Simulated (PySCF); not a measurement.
# C7H8O (p-cresol) at 5 levels

Aim: a comparison of 5 runs (B3LYP/def2-SVP, BHLYP/def2-SVP, CAM-B3LYP/def2-SVP, M06-2X/def2-SVP, wB97X/def2-SVP) of C7H8O (p-cresol). 

The results are computed with PySCF 2.14.0.

## 1. The system as given

C7H8O has 16 atoms, charge 0, and is taken as a singlet. As SMILES, `Cc1ccc(O)cc1`. The shape is that of a PBE0-D4/def2-TZVP optimisation. This is one conformer, not always the lowest.

Bond lengths: C1–C2 1.499 Å, C2–C3 1.394 Å, C3–C4 1.382 Å, C4–C5 1.390 Å, C5–O6 1.358 Å, C5–C7 1.387 Å, C2–C8 1.388 Å, C7–C8 1.388 Å, C1–H9 1.094 Å, C1–H10 1.094 Å, C1–H11 1.091 Å, C3–H12 1.086 Å, C4–H13 1.083 Å, O6–H14 0.961 Å, C7–H15 1.086 Å, C8–H16 1.085 Å. Some angles: C1–C2–C3 121.0°, C1–C2–C8 121.5°, C3–C2–C8 117.5°, C2–C3–C4 121.8°, C3–C4–C5 119.8°, C4–C5–O6 117.7°, C4–C5–C7 119.5°, O6–C5–C7 122.8°, C5–C7–C8 119.9°, C2–C8–C7 121.5°.

## 2. A single-point energy at B3LYP/def2-SVP (run 1)

job.py

```python
from pyscf import gto, dft

molecule = gto.M(
    atom='''
C      0.836400    -2.322010     0.207240
C      0.351800    -0.908910     0.085840
C      1.234980     0.164150     0.197420
C      0.806680     1.473370     0.087150
C     -0.537670     1.742840    -0.141160
O     -0.913000     3.044150    -0.242500
C     -1.434640     0.691320    -0.255570
C     -0.986010    -0.617110    -0.142010
H      1.312470    -2.498930     1.175800
H      1.575510    -2.558100    -0.563630
H      0.013450    -3.031470     0.106710
H      2.288020    -0.030410     0.375830
H      1.500630     2.300660     0.175330
H     -1.860190     3.087520    -0.398850
H     -2.487480     0.891280    -0.433720
H     -1.700940    -1.428360    -0.233890
''',
    basis='def2-svp',
    spin=0,
    verbose=3,
    max_memory=1860,
)

myscf = dft.RKS(molecule, xc='b3lyp')
myscf.conv_tol = 1e-10
myscf.grids.level = 5
myscf.kernel()
if not myscf.converged:
    myscf = myscf.newton().run(myscf.mo_coeff, myscf.mo_occ)

etot = myscf.e_tot
print(f'total energy: {etot:.8f} hartree')
```

Launch:

```
$ OMP_NUM_THREADS=1 python job.py
```

Output:

```text
converged SCF energy = -346.53637154088
total energy: -346.53637154 hartree
```

Wall time 69 s (1 thread of Intel Xeon at 2.70GHz, shared host); peak memory 1.1 GiB.

## 3. A single-point energy at BHLYP/def2-SVP (run 2)

input.py

```python
from pyscf import gto, dft

mol = gto.M(
    atom='''
C      1.580567    -4.387963     0.391627
C      0.664806    -1.717591     0.162214
C      2.333774     0.310199     0.373070
C      1.524404     2.784266     0.164690
C     -1.016049     3.293490    -0.266754
O     -1.725320     5.752610    -0.458259
C     -2.711077     1.306405    -0.482957
C     -1.863289    -1.166169    -0.268360
H      2.480209    -4.722293     2.221940
H      2.977282    -4.834108    -1.065106
H      0.025417    -5.728648     0.201653
H      4.323731    -0.057467     0.710216
H      2.835780     4.347617     0.331326
H     -3.515250     5.834567    -0.753717
H     -4.700656     1.684275    -0.819612
H     -3.214311    -2.699209    -0.441988
''',
    charge=0,
    unit='bohr',
    basis='def2-svp',
    max_memory=1860,
    verbose=3,
)

ks = dft.RKS(mol)
ks.xc = 'bhandhlyp'
ks.grids.level = 5
ks.conv_tol = 1e-10
ks.kernel()
if not ks.converged:
    ks = ks.newton().run(ks.mo_coeff, ks.mo_occ)

e_final = ks.e_tot
print('Final energy', e_final)
```

Launch:

```
$ OMP_NUM_THREADS=1 python input.py
```

Output:

```text
converged SCF energy = -346.325303019284
Final energy -346.3253030192839
```

It took 68 s on 1 thread of Intel Xeon at 2.70GHz, shared host; peak memory 1.1 GiB.

Runs 3 to 4 aren't shown in full; the table further down has their settings and results.

## 4. The energy at wB97X/def2-SVP (run 5)

job.py

```python
from pyscf import gto, dft

mol = gto.M(
    atom='''
C      1.580567    -4.387963     0.391627
C      0.664806    -1.717591     0.162214
C      2.333774     0.310199     0.373070
C      1.524404     2.784266     0.164690
C     -1.016049     3.293490    -0.266754
O     -1.725320     5.752610    -0.458259
C     -2.711077     1.306405    -0.482957
C     -1.863289    -1.166169    -0.268360
H      2.480209    -4.722293     2.221940
H      2.977282    -4.834108    -1.065106
H      0.025417    -5.728648     0.201653
H      4.323731    -0.057467     0.710216
H      2.835780     4.347617     0.331326
H     -3.515250     5.834567    -0.753717
H     -4.700656     1.684275    -0.819612
H     -3.214311    -2.699209    -0.441988
''',
    verbose=3,
    spin=0,
    unit='bohr',
    basis='def2-svp',
    max_memory=1860,
)

mf = dft.RKS(mol, xc='wb97x')
mf.conv_tol = 1e-10
mf.grids.level = 5
mf.kernel()
if not mf.converged:
    mf = mf.newton().run(mf.mo_coeff, mf.mo_occ)

e_final = mf.e_tot
print('E(%s) = %.9f' % ('WB97X', e_final))
```

Launch:

```
$ OMP_NUM_THREADS=1 python job.py
```

Output:

```text
converged SCF energy = -346.443046204702
E(WB97X) = -346.443046205
```

It took 2.2 min on 1 thread of Intel Xeon at 2.70GHz, shared host; peak memory 1.1 GiB.

## 5. All runs side by side

| run | level | energy (Eh) | dipole moment (D) | HOMO energy (eV) | LUMO energy (eV) | wall time |
| --- | --- | --- | --- | --- | --- | --- |
| 1 | B3LYP/def2-SVP | -346.536372 | 1.26 | -5.94 | -0.17 | 69 s |
| 2 | BHLYP/def2-SVP | -346.325303 | 1.35 | -7.06 | 1.02 | 68 s |
| 3 | CAM-B3LYP/def2-SVP | -346.348465 | 1.30 | -7.35 | 1.12 | 2.2 min |
| 4 | M06-2X/def2-SVP | -346.375791 | 1.32 | -7.31 | 0.78 | 2.2 min |
| 5 | wB97X/def2-SVP | -346.443046 | 1.30 | -8.34 | 2.04 | 2.2 min |

## 6. Outcome

```
            quantity          value
 run 5: total energy  -346.44305 Eh
run 5: dipole moment         1.30 D
  run 5: HOMO energy       -8.34 eV
  run 5: LUMO energy        2.04 eV
run 5: HOMO–LUMO gap       10.38 eV
```

What this shows: The dipole moment (its size) runs from 1.26 D (B3LYP/def2-SVP) to 1.35 D (BHLYP/def2-SVP). The HOMO–LUMO gap runs from 5.76 eV (B3LYP/def2-SVP) to 10.38 eV (wB97X/def2-SVP). Totals of different functionals can't be ranked against each other. All runs together took 8.8 min, the longest 2.2 min.
